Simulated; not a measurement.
This script for a comparison of enthalpies under pressure of two structures of Li3Rh with the program's Python interface holds a mistake.

`run_transition.py`
```python
"""Pressure at which two phases of Li3Rh cross."""

import warnings

import dft as az
import numpy as np


def reo3(a_site, b_site, a):
    return (
        az.Lattice.cubic(a)
        .space_group(221)
        .atom(a_site, [0, 0, 0])
        .atom(b_site, [0.5, 0, 0])
    )


def fe3al(first, second, a):
    return (
        az.Lattice.fcc(a)
        .space_group(225)
        .atom(first, [0, 0, 0])
        .atom(second, [0.5, 0.5, 0.5])
        .atom(second, [0.25, 0.25, 0.25])
        .primitive()
    )


def run_phase(name, crystal, pressure=0.0):
    calc = (
        crystal.calculation()
        .functional("lda")
        .basis(510)
        .kpoints(spacing=0.15)
        .occupations("gaussian", width=0.05)
    )
    calc = calc.relax(force_tolerance=0.03, max_steps=30, cell=True, pressure=pressure)
    return calc.run(threads=1, backend="cpu")


def volume_per_atom(outcome):
    return abs(np.linalg.det(outcome.lattice.cell_ang)) / len(outcome.lattice.sites)


def main() -> None:
    warnings.simplefilter("ignore", az.DeckWarning)

    phases = {}
    phases["ReO3"] = reo3("Rh", "Li", 4.1)
    phases["Fe3Al"] = fe3al("Rh", "Li", 5.96)

    # H = E + PV, with 1 eV per cubic angstrom equal to 160.2 GPa
    pressures = [0, 5, 10, 20]
    enthalpy, volume = {name: [] for name in phases}, {name: [] for name in phases}
    for p in pressures:
        for name, crystal in phases.items():
            o = run_phase(name, crystal, pressure=p)
            volume[name].append(volume_per_atom(o))
            enthalpy[name].append(o.report["energy_sigma0_ev"] / len(o.lattice.sites) + p * volume[name][-1])
    gap = np.array(enthalpy["Fe3Al"]) - np.array(enthalpy["ReO3"])
    rows = [(p, va, vb, 1000 * d) for p, va, vb, d in zip(pressures, volume["ReO3"], volume["Fe3Al"], gap)]
    print("| P (GPa) | V ReO3 (A^3/atom) | V Fe3Al (A^3/atom) | H(Fe3Al) - H(ReO3) (meV/atom) |")
    print("| --- | --- | --- | --- |")
    for row in rows:
        print(f"| {row[0]:d} | {row[1]:.3f} | {row[2]:.3f} | {row[3]:+.1f} |")
    crossings = [p0 - g0 * (p1 - p0) / (g1 - g0) for p0, p1, g0, g1 in zip(pressures, pressures[1:], gap, gap[1:]) if g0 * g1 < 0]
    print("crossing near", [round(float(p), 1) for p in crossings], "GPa") if crossings else print("no crossing in this range")


if __name__ == "__main__":
    main()
```

```console
$ python run_transition.py
| P (GPa) | V ReO3 (A^3/atom) | V Fe3Al (A^3/atom) | H(Fe3Al) - H(ReO3) (meV/atom) |
| --- | --- | --- | --- |
| 0 | 25.602 | 12.429 | -563.0 |
| 5 | 21.351 | 11.471 | -50009.4 |
| 10 | 19.037 | 10.782 | -83222.3 |
| 20 | 16.257 | 9.814 | -129700.2 |
no crossing in this range
```

The script ran to its end, but the result can't be trusted. Why?

The fault: the PV term multiplies GPa by cubic angstrom with no conversion to eV. Mended:

```diff
--- before
+++ after
@@ -58,3 +58,3 @@
             volume[name].append(volume_per_atom(o))
-            enthalpy[name].append(o.report["energy_sigma0_ev"] / len(o.lattice.sites) + p * volume[name][-1])
+            enthalpy[name].append(o.report["energy_sigma0_ev"] / len(o.lattice.sites) + p * volume[name][-1] / 160.21766)
     gap = np.array(enthalpy["Fe3Al"]) - np.array(enthalpy["ReO3"])
```

After the fix:

```console
$ python run_transition.py
| P (GPa) | V ReO3 (A^3/atom) | V Fe3Al (A^3/atom) | H(Fe3Al) - H(ReO3) (meV/atom) |
| --- | --- | --- | --- |
| 0 | 25.602 | 12.429 | -563.0 |
| 5 | 21.351 | 11.471 | -914.9 |
| 10 | 19.037 | 10.782 | -1195.8 |
| 20 | 16.257 | 9.814 | -1648.5 |
no crossing in this range
```

Notes:
- Spin is left out of this run.
- At a fixed pressure a relaxation lowers the enthalpy F + PV, while F alone can rise.
- Only these two structures are compared, at zero temperature and with their symmetry kept; either may be hypothetical, and another phase may be lower than both. Differences under about 40 meV an atom lie within the error of mesh and functional.
- The cells are prototypes set up for this calculation and needn't exist.
- It ran for 3 min on 1 thread of Arm Neoverse V1, with other jobs on the host, peak memory 0.47 GiB.
